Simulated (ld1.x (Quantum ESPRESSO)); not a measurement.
# Pseudopotential generation for Fe: PAW, PBE

Task: generate the file, and judge it by its errors in other configurations, its logarithmic derivatives, its ghosts and its cutoff.

The numbers are computed with ld1.x (Quantum ESPRESSO) 7.5 (PBE, scalar-relativistic, spin-unpolarised reference atom).

## 1. Starting point

Typed settings, in words:

```json
{
  "element": "iron (Fe, Z = 26)",
  "type": "PAW",
  "frozen core": "[Ne]",
  "valence charge": "16",
  "reference configuration": "3s2 3p6 3d6 4s2 4p0",
  "partial waves": "3s (bound): rcut 1.10, rcutus 1.40 bohr; 4s (bound): rcut 1.10, rcutus 1.40 bohr; 3p (bound): rcut 1.20, rcutus 1.30 bohr; 4p (bound, empty): rcut 1.20, rcutus 1.30 bohr; 3d (bound): rcut 1.60, rcutus 1.70 bohr; 3d channel at 2.5 Ry: rcut 1.60, rcutus 1.70 bohr",
  "local potential": "all-electron potential smoothed inside 1.05 bohr (lloc = -1)",
  "core correction": "not asked for",
  "augmentation charge": "GAUSS, radius 1.05 bohr"
}
```

The outer shells as boxes (Hund's rule for the drawing; the calculation is spin-unpolarised):

```
[Ne] core
3s [↑↓]
3p [↑↓][↑↓][↑↓]
3d [↑↓][↑ ][↑ ][↑ ][↑ ]
4s [↑↓]
4p [  ][  ][  ]
```

The nodes and maxima of the atom's own shells, from an earlier all-electron run, set the scale for the radii.

All-electron outer shells of the reference configuration (PBE, scalar-relativistic, ld1.x):

```json
{"shell": "2s", "level (eV)": "-819.73", "outermost node (bohr)": "0.08", "outermost maximum (bohr)": "0.22"}
{"shell": "2p", "level (eV)": "-698.45", "outermost node (bohr)": "–", "outermost maximum (bohr)": "0.18"}
{"shell": "3s", "level (eV)": "-94.02", "outermost node (bohr)": "0.33", "outermost maximum (bohr)": "0.70"}
{"shell": "3p", "level (eV)": "-60.04", "outermost node (bohr)": "0.30", "outermost maximum (bohr)": "0.72"}
{"shell": "3d", "level (eV)": "-7.50", "outermost node (bohr)": "–", "outermost maximum (bohr)": "0.71"}
{"shell": "4s", "level (eV)": "-5.29", "outermost node (bohr)": "1.00", "outermost maximum (bohr)": "2.41"}
{"shell": "4p", "level (eV)": "-1.33", "outermost node (bohr)": "1.10", "outermost maximum (bohr)": "3.33"}
```

## 2. Generation

Fe.in

```
 &input
   title='Fe', zed=26., rel=1, dft='PBE', iswitch=3,
   config='[Ar] 3d6 4s2 4p0',
   nld=3, rlderiv=1.85, eminld=-9.0, emaxld=5.0, deld=0.04
 /
 &inputp
   pseudotype=3, lpaw=.true., tm=.true., lloc=-1, rcloc=1.05,
   nlcc=.false.,
   which_augfun='GAUSS', rmatch_augfun=1.05,
   file_pseudopw='Fe.UPF', file_wfcaegen='ae.wfc', file_wfcncgen='nc.wfc', file_beta='beta', file_chi='chi', file_wfcusgen='us.wfc'
 /
6
3S  1  0   2.00   0.00  1.10  1.40  0.0
4S  2  0   2.00   0.00  1.10  1.40  0.0
3P  2  1   6.00   0.00  1.20  1.30  0.0
4P  3  1   0.00   0.00  1.20  1.30  0.0
3D  3  2   6.00   0.00  1.60  1.70  0.0
3D  3  2   0.00   2.50  1.60  1.70  0.0
 &test
   configts(1)='3s2 3p6 3d6 4s2 4p0'
 /
```

Launch:

```sh
$ ld1.x < Fe.in > Fe.out
```

The output, Fe.out (without the banner and most projector matrices):

```text
     Program LD1 v.7.5
     --------------------------- All-electron run ----------------------------

     Fe
     scalar relativistic calculation

     atomic number is 26.00
     dft =PBE   lsd =0 sic =0 latt =0  beta=0.20 tr2=1.0E-14
     Exchange-correlation= PBE
                           (   1   4   3   4   0   0   0)
     mesh =1191 r(mesh) = 101.18024 a.u. xmin = -7.00 dx = 0.01250
     1 Ry =  13.60569312 eV, c = 137.03599908

     n l     nl                  e(Ry)          e(Ha)          e(eV)
     1 0     1S 1( 2.00)      -514.4115      -257.2057     -6998.9247
     2 0     2S 1( 2.00)       -60.2488       -30.1244      -819.7264
     2 1     2P 1( 6.00)       -51.3354       -25.6677      -698.4539
     3 0     3S 1( 2.00)        -6.9102        -3.4551       -94.0175
     3 1     3P 1( 6.00)        -4.4131        -2.2065       -60.0427
     3 2     3D 1( 6.00)        -0.5516        -0.2758        -7.5048
     4 0     4S 1( 2.00)        -0.3889        -0.1945        -5.2918
     4 1     4P 1( 0.00)        -0.0974        -0.0487        -1.3253

     final scf error:  5.6E-15 reached in  30 iterations

     Etot =   -2544.902313 Ry,   -1272.451157 Ha,  -34625.159902 eV

     Ekin =    2575.339029 Ry,    1287.669514 Ha,   35039.272513 eV
     Encl =   -6085.383349 Ry,   -3042.691675 Ha,  -82795.858387 eV
     Eh   =    1076.231767 Ry,     538.115884 Ha,   14642.879154 eV
     Exc  =    -111.089760 Ry,     -55.544880 Ha,   -1511.453182 eV

     normalization and overlap integrals

     s(1S/1S) =  1.000000  <r> =   0.0585  <r2> =    0.0046  r(max) =   0.0385
     s(2S/2S) =  1.000000  <r> =   0.2669  <r2> =    0.0841  r(max) =   0.2213
     s(2P/2P) =  1.000000  <r> =   0.2355  <r2> =    0.0682  r(max) =   0.1790
     s(3S/3S) =  1.000000  <r> =   0.8106  <r2> =    0.7587  r(max) =   0.6990
     s(3P/3P) =  1.000000  <r> =   0.8577  <r2> =    0.8683  r(max) =   0.7167
     s(3D/3D) =  1.000000  <r> =   1.1409  <r2> =    1.7649  r(max) =   0.7078
     s(4S/4S) =  1.000000  <r> =   2.9886  <r2> =   10.4166  r(max) =   2.4095
     s(4P/4P) =  1.000000  <r> =   4.4716  <r2> =   24.1571  r(max) =   3.3348

     ------------------------ End of All-electron run ------------------------

     --------------------- Generating PAW atomic setup --------------------

      Generating local potential from pseudized AE potential:
      Matching radius rcloc =   1.0500

      Local pseudo, rcloc= 1.043 Estimated cut-off energy=    22.80 Ry

      Computing core charge for PAW:

       r > 0.39 : true rho core
       r < 0.39 : rho core = a sin(br)/r    a=  47.09  b=   6.70

      Integrated core pseudo-charge :   3.73
      Wfc-us  3S rcutus= 1.408  Estimated cut-off energy=    27.63 Ry
      Wfc-us  4S rcutus= 1.408  Estimated cut-off energy=    56.75 Ry
      Wfc-us  3P rcutus= 1.306  Estimated cut-off energy=    48.79 Ry
      Wfc-us  4P rcutus= 1.306  Estimated cut-off energy=    88.53 Ry
      Wfc-us  3D rcutus= 1.719  Estimated cut-off energy=    39.48 Ry
      Wfc-us  3D rcutus= 1.719  Estimated cut-off energy=    33.78 Ry

     Required augmentation: GAUSS   radius:    1.050000
     Message from routine us2paw:
     GAUSS augmentation functions are ususally harder than BESSEL; use BESSEL instead unless you have discontinuity in local potential

     Estimated PAW energy = -328.605781 Ryd

     The PAW screened D coefficients
     7.75983     5.04479     0.00000     0.00000     0.00000     0.00000
     5.04479     2.31984     0.00000     0.00000     0.00000     0.00000
     0.00000     0.00000    -0.47556     0.31681     0.00000     0.00000
     0.00000     0.00000     0.31681     0.04799     0.00000     0.00000
     0.00000     0.00000     0.00000     0.00000    -0.97648    -0.04291
     0.00000     0.00000     0.00000     0.00000    -0.04291     0.53783

     The PAW descreened D coefficients (US)
     5.24029     0.22308     0.00000     0.00000     0.00000     0.00000
     0.22308    -0.62220     0.00000     0.00000     0.00000     0.00000
     0.00000     0.00000     4.11848    -0.10152     0.00000     0.00000
     0.00000     0.00000    -0.10152    -0.28309     0.00000     0.00000
     0.00000     0.00000     0.00000     0.00000    11.91033     8.25148
     0.00000     0.00000     0.00000     0.00000     8.25148     4.98777

     ------------------- End of pseudopotential generation -------------------

     [... the all-electron block is printed once more ...]


     Computing logarithmic derivative in   1.84167
     Computing logarithmic derivative in   1.84167
     Computing the partial wave expansion
     R is outside the sphere for l=    0 j= 0.00
     R is outside the sphere for l=    0 j= 0.00
     R is outside the sphere for l=    1 j= 0.00
     R is outside the sphere for l=    1 j= 0.00
     R is outside the sphere for l=    2 j= 0.00
     R is outside the sphere for l=    2 j= 0.00

     ---------------------- Testing the pseudopotential ----------------------

     Fe
     scalar relativistic calculation

     atomic number is 26.00   valence charge is 16.00
     dft = SLA  PW   PBX  PBC   lsd =0 sic =0 latt =0  beta=0.20 tr2=1.0E-14
     mesh =1191 r(mesh) = 101.18024 xmin = -7.00 dx = 0.01250

     n l     nl             e AE (Ry)        e PS (Ry)    De AE-PS (Ry)
     1 0     3S   1( 2.00)       -6.91016       -6.91012       -0.00004
     2 1     3P   1( 6.00)       -4.41305       -4.41302       -0.00003
     3 2     3D   1( 6.00)       -0.55159       -0.55156       -0.00003
     2 0     4S   1( 2.00)       -0.38894       -0.38893       -0.00001
     3 1     4P   1( 0.00)       -0.09741       -0.09741       -0.00000

     eps = 2.8E-16  iter =  6

     Etot =   -2544.902313 Ry,   -1272.451157 Ha,  -34625.159902 eV
     Etotps =  -328.605778 Ry,    -164.302889 Ha,   -4470.909370 eV

     Ekin =     280.099969 Ry,     140.049984 Ha,    3810.954221 eV
     Encl =    -708.446942 Ry,    -354.223471 Ha,   -9638.911688 eV
     Ehrt =     210.831062 Ry,     105.415531 Ha,    2868.502732 eV
     Ecxc =    -111.089867 Ry,     -55.544933 Ha,   -1511.454634 eV

     ---------------------- End of pseudopotential test ----------------------
```

It took 2.5 s on 1 thread of Neoverse-V2, shared host. (Generation and the later configuration tests together.)

Partial waves on a coarse radial grid (AE all-electron, PS pseudo):

```csv
r (bohr),4p AE,4p PS
0.085,0.0797,-0.0138
0.170,0.0946,-0.0519
0.255,0.0338,-0.1057
0.340,-0.0463,-0.1632
0.425,-0.1131,-0.2121
0.510,-0.1552,-0.2428
0.595,-0.1722,-0.2499
0.680,-0.1682,-0.2336
0.765,-0.1485,-0.1983
0.850,-0.1181,-0.1510
0.935,-0.0811,-0.0990
1.020,-0.0404,-0.0478
1.105,0.0018,-0.0002
1.190,0.0439,0.0437
1.275,0.0850,0.0850
1.360,0.1245,0.1245
1.445,0.1619,0.1619
1.530,0.1971,0.1971
1.615,0.2298,0.2298
1.700,0.2602,0.2602
1.785,0.2882,0.2882
1.870,0.3138,0.3138
1.955,0.3373,0.3373
2.040,0.3587,0.3587
2.125,0.3780,0.3780
2.210,0.3954,0.3954
```

## 3. Testing the new file in other configurations

Fe.test.in

```
 &input
   title='Fe', zed=26., rel=1, dft='PBE', iswitch=2,
   config='[Ar] 3d6 4s2 4p0'
 /
 &test
   file_pseudo='Fe.UPF', nconf=8,
   configts(1)='3s2 3p6 3d6 4s2 4p0',
   configts(2)='3s2 3p6 3d6 4s1 4p0',
   configts(3)='3s2 3p6 3d6 4s0 4p0',
   configts(4)='3s2 3p6 3d5 4s0 4p0',
   configts(5)='3s2 3p6 3d7 4s1 4p0',
   configts(6)='3s1 3p6 3d6 4s2 4p0',
   configts(7)='3s2 3p6 3d6 4s1.5 4p0',
   configts(8)='3s2 3p6 3d7 4s0 4p0'
 /
```

Launch:

```sh
$ ld1.x < Fe.test.in > Fe.test.out
```

Fe.test.out, the pseudopotential blocks:

```text
     ---------------------- Testing the pseudopotential ----------------------

     Fe
     scalar relativistic calculation

     atomic number is 26.00   valence charge is 16.00
     dft =SLA  PW   PBX  PBC   lsd =0 sic =0 latt =0  beta=0.20 tr2=1.0E-14
     mesh =1191 r(mesh) = 101.18024 xmin = -7.00 dx = 0.01250

     n l     nl             e AE (Ry)        e PS (Ry)    De AE-PS (Ry)
     1 0     3S   1( 2.00)       -6.91016       -6.91012       -0.00004
     2 1     3P   1( 6.00)       -4.41305       -4.41302       -0.00003
     3 2     3D   1( 6.00)       -0.55159       -0.55156       -0.00003
     2 0     4S   1( 2.00)       -0.38894       -0.38893       -0.00001
     3 1     4P   1( 0.00)       -0.09741       -0.09741       -0.00000

     eps = 2.8E-16  iter =  6

     Etot =   -2544.902313 Ry,   -1272.451157 Ha,  -34625.159902 eV
     Etotps =  -328.605778 Ry,    -164.302889 Ha,   -4470.909370 eV

     Ekin =     280.099969 Ry,     140.049984 Ha,    3810.954221 eV
     Encl =    -708.446942 Ry,    -354.223471 Ha,   -9638.911688 eV
     Ehrt =     210.831062 Ry,     105.415531 Ha,    2868.502732 eV
     Ecxc =    -111.089867 Ry,     -55.544933 Ha,   -1511.454634 eV

     ---------------------- End of pseudopotential test ----------------------

     ---------------------- Testing the pseudopotential ----------------------

     Fe
     [...]
     n l     nl             e AE (Ry)        e PS (Ry)    De AE-PS (Ry)
     1 0     3S   1( 2.00)       -7.53679       -7.53686        0.00007
     2 1     3P   1( 6.00)       -5.04068       -5.04080        0.00012
     3 2     3D   1( 6.00)       -1.17273       -1.17259       -0.00014
     2 0     4S   1( 1.00)       -0.90612       -0.90612        0.00000
     3 1     4P   1( 0.00)       -0.53939       -0.53940        0.00001

     eps = 5.7E-16  iter = 11

     Etot =   -2544.260749 Ry,   -1272.130374 Ha,  -34616.430970 eV
     Etotps =  -327.964152 Ry,    -163.982076 Ha,   -4462.179602 eV
     dEtot_ae =       0.641565 Ry
     dEtot_ps =       0.641626 Ry,   Delta E=      -0.000061 Ry

     [...]
     ---------------------- End of pseudopotential test ----------------------

     ---------------------- Testing the pseudopotential ----------------------

     Fe
     [...]
     n l     nl             e AE (Ry)        e PS (Ry)    De AE-PS (Ry)
     1 0     3S   1( 2.00)       -8.26651       -8.26676        0.00025
     2 1     3P   1( 6.00)       -5.77068       -5.77105        0.00037
     3 2     3D   1( 6.00)       -1.89018       -1.88980       -0.00038
     2 0     4S   1( 0.00)       -1.48462       -1.48460       -0.00002
     3 1     4P   1( 0.00)       -1.05088       -1.05095        0.00007

     eps = 2.2E-15  iter = 12

     Etot =   -2543.069838 Ry,   -1271.534919 Ha,  -34600.227810 eV
     Etotps =  -326.773147 Ry,    -163.386573 Ha,   -4445.975155 eV
     dEtot_ae =       1.832475 Ry
     dEtot_ps =       1.832631 Ry,   Delta E=      -0.000156 Ry

     [...]
     ---------------------- End of pseudopotential test ----------------------

     ---------------------- Testing the pseudopotential ----------------------

     Fe
     [...]
     n l     nl             e AE (Ry)        e PS (Ry)    De AE-PS (Ry)
     1 0     3S   1( 2.00)       -9.64074       -9.64207        0.00134
     2 1     3P   1( 6.00)       -7.12652       -7.12787        0.00136
     3 2     3D   1( 5.00)       -3.17627       -3.17673        0.00046
     2 0     4S   1( 0.00)       -2.30054       -2.30030       -0.00024
     3 1     4P   1( 0.00)       -1.77381       -1.77426        0.00045

     eps = 6.3E-16  iter = 17

     Etot =   -2540.554477 Ry,   -1270.277238 Ha,  -34566.004573 eV
     Etotps =  -324.257867 Ry,    -162.128934 Ha,   -4411.753036 eV
     dEtot_ae =       4.347837 Ry
     dEtot_ps =       4.347910 Ry,   Delta E=      -0.000074 Ry

     [...]
     ---------------------- End of pseudopotential test ----------------------

     ---------------------- Testing the pseudopotential ----------------------

     Fe
     [...]
     n l     nl             e AE (Ry)        e PS (Ry)    De AE-PS (Ry)
     1 0     3S   1( 2.00)       -6.57666       -6.57678        0.00012
     2 1     3P   1( 6.00)       -4.08978       -4.08995        0.00017
     3 2     3D   1( 7.00)       -0.28033       -0.28048        0.00015
     2 0     4S   1( 1.00)       -0.31273       -0.31282        0.00010
     3 1     4P   1( 0.00)       -0.06376       -0.06379        0.00003

     eps = 8.5E-16  iter = 16

     Etot =   -2544.960455 Ry,   -1272.480228 Ha,  -34625.950962 eV
     Etotps =  -328.663828 Ry,    -164.331914 Ha,   -4471.699185 eV
     dEtot_ae =      -0.058142 Ry
     dEtot_ps =      -0.058050 Ry,   Delta E=      -0.000091 Ry

     [...]
     ---------------------- End of pseudopotential test ----------------------

     ---------------------- Testing the pseudopotential ----------------------

     Fe
     [...]
     n l     nl             e AE (Ry)        e PS (Ry)    De AE-PS (Ry)
     1 0     3S   1( 1.00)       -8.11402       -8.10953       -0.00450
     2 1     3P   1( 6.00)       -5.59998       -5.59500       -0.00498
     3 2     3D   1( 6.00)       -1.65945       -1.65987        0.00042
     2 0     4S   1( 2.00)       -1.04137       -1.04157        0.00020
     3 1     4P   1( 0.00)       -0.62810       -0.62765       -0.00046

     eps = 5.7E-15  iter = 14

     Etot =   -2537.414403 Ry,   -1268.707202 Ha,  -34523.281693 eV
     Etotps =  -321.118712 Ry,    -160.559356 Ha,   -4369.042653 eV
     dEtot_ae =       7.487910 Ry
     dEtot_ps =       7.487066 Ry,   Delta E=       0.000845 Ry

     [...]
     ---------------------- End of pseudopotential test ----------------------

     ---------------------- Testing the pseudopotential ----------------------

     Fe
     [...]
     n l     nl             e AE (Ry)        e PS (Ry)    De AE-PS (Ry)
     1 0     3S   1( 2.00)       -7.20920       -7.20920        0.00001
     2 1     3P   1( 6.00)       -4.71262       -4.71265        0.00003
     3 2     3D   1( 6.00)       -0.84863       -0.84856       -0.00007
     2 0     4S   1( 1.50)       -0.63870       -0.63870       -0.00000
     3 1     4P   1( 0.00)       -0.30701       -0.30701        0.00000

     eps = 5.4E-15  iter = 12

     Etot =   -2544.646255 Ry,   -1272.323128 Ha,  -34621.676053 eV
     Etotps =  -328.349699 Ry,    -164.174849 Ha,   -4467.425236 eV
     dEtot_ae =       0.256058 Ry
     dEtot_ps =       0.256079 Ry,   Delta E=      -0.000021 Ry

     [...]
     ---------------------- End of pseudopotential test ----------------------

     ---------------------- Testing the pseudopotential ----------------------

     Fe
     [...]
     n l     nl             e AE (Ry)        e PS (Ry)    De AE-PS (Ry)
     1 0     3S   1( 2.00)       -7.14181       -7.14217        0.00036
     2 1     3P   1( 6.00)       -4.65756       -4.65803        0.00046
     3 2     3D   1( 7.00)       -0.84460       -0.84473        0.00013
     2 0     4S   1( 0.00)       -0.79203       -0.79225        0.00022
     3 1     4P   1( 0.00)       -0.46057       -0.46071        0.00014

     eps = 6.9E-15  iter = 13

     Etot =   -2544.414572 Ry,   -1272.207286 Ha,  -34618.523850 eV
     Etotps =  -328.117729 Ry,    -164.058865 Ha,   -4464.269132 eV
     dEtot_ae =       0.487741 Ry
     dEtot_ps =       0.488048 Ry,   Delta E=      -0.000308 Ry

     [...]
     ---------------------- End of pseudopotential test ----------------------
```

Excitation and ionisation energies from 3s2 3p6 3d6 4s2 4p0, with the error of the potential. The frozen-core shift comes from a second all-electron run, not shown, with the core orbitals held at their reference shape; it is that run's ΔE less the relaxed one.

| valence configuration | charge | ΔE all-electron (eV) | error AE − PS (meV) | frozen-core shift (meV) |
| --- | --- | --- | --- | --- |
| 3s2 3p6 3d6 4s1 4p0 | +1 | 8.729 | -0.8 | +0.9 |
| 3s2 3p6 3d6 4s0 4p0 | +2 | 24.932 | -2.1 | +2.3 |
| 3s2 3p6 3d5 4s0 4p0 | +3 | 59.155 | -1.0 | -0.8 |
| 3s2 3p6 3d7 4s1 4p0 | 0 | -0.791 | -1.2 | +3.0 |
| 3s1 3p6 3d6 4s2 4p0 | +1 | 101.878 | +11 | +14 |
| 3s2 3p6 3d6 4s1.5 4p0 | +0.5 | 3.484 | -0.3 | +0.4 |
| 3s2 3p6 3d7 4s0 4p0 | +1 | 6.636 | -4.2 | +4.4 |

## 4. Logarithmic derivatives

Taken from the files of the generation run. The phase is arctan(r·u′/u) with u = r·R, unwrapped, with energies in Ry. A pole is an energy at which the radial function vanishes at the test radius. The pseudo phase is shifted by a multiple of π to meet the all-electron one at the reference energy. Levels narrower than the energy grid can be missing from the poles. Left out: p, where the overlap operator is not positive , so their phases aren't trusted. The last column is the largest difference on the grid between −1 and +1 Ry.

| channel | radius (bohr) | reference (Ry) | poles AE | poles PS | window around the reference with phases within 0.05 rad (Ry) | largest difference near zero (rad) |
| --- | --- | --- | --- | --- | --- | --- |
| s | 1.84 | -0.39 | -6.77 | -6.77 | the whole range | 0.001 |
| d | 1.84 | -0.55 | 0.03 | 0.03 | the whole range | 0.002 |

Phases (rad) along the scan:

```csv
E (Ry),d AE,d PS,s AE,s PS
-9.00,1.391,1.391,1.352,1.352
-8.52,1.386,1.386,1.337,1.337
-8.04,1.381,1.380,1.312,1.312
-7.56,1.375,1.374,1.253,1.253
-7.08,1.368,1.367,0.485,0.485
-6.60,1.361,1.360,-1.662,-1.662
-6.12,1.353,1.352,-1.742,-1.742
-5.64,1.344,1.343,-1.775,-1.775
-5.16,1.333,1.332,-1.798,-1.798
-4.68,1.320,1.319,-1.819,-1.819
-4.20,1.305,1.304,-1.840,-1.840
-3.72,1.287,1.285,-1.864,-1.864
-3.24,1.263,1.262,-1.891,-1.891
-2.76,1.231,1.229,-1.923,-1.923
-2.28,1.183,1.181,-1.964,-1.963
-1.80,1.100,1.098,-2.016,-2.016
-1.32,0.907,0.904,-2.088,-2.088
-0.84,0.062,0.061,-2.191,-2.191
-0.36,-1.298,-1.298,-2.350,-2.350
0.12,-1.603,-1.604,-2.608,-2.608
0.60,-1.726,-1.726,-3.018,-3.018
1.08,-1.807,-1.808,-3.521,-3.519
1.56,-1.882,-1.882,-3.923,-3.922
2.04,-1.965,-1.965,-4.175,-4.174
2.52,-2.073,-2.073,-4.331,-4.330
3.00,-2.235,-2.236,-4.433,-4.432
3.48,-2.505,-2.510,-4.504,-4.503
3.96,-2.962,-2.983,-4.557,-4.555
4.44,-3.539,-3.579,-4.598,-4.596
4.92,-3.968,-4.010,-4.631,-4.629
```

## 5. Plane-wave convergence, by spherical Bessel functions

A separate test, outside the generator: the pseudo-atom's Hamiltonian at the reference potential is diagonalised in spherical Bessel functions j_l(qr) that vanish at 20 bohr, with q² up to the cutoff.

No cutoffs are read. The overlap operator is not positive in p (lowest eigenvalue -0.645), so the test is not defined there. The ghost test is not conclusive.

## 6. Summary of results

| quantity | value |
| --- | --- |
| cutoffs | not determined |
| bound ghosts | not determined |
| largest test error (AE − PS) | +11 meV, for 3s1 3p6 3d6 4s2 4p0 |
| largest phase difference near zero energy, channels read | 0.002 rad |
| lowest eigenvalue of the overlap (Bessel basis) | -0.645 (p) |

**Reading.** The overlap operator is not positive definite in p, so a plane-wave run would break down once the basis is large enough. By total energies transferability is good: the largest error is 11 meV on 101.9 eV, for 3s1 3p6 3d6 4s2 4p0. No cutoffs are read. Ghosts could not be judged. Near zero energy the phases of the channels with partial waves that could be evaluated agree within 0.002 rad.
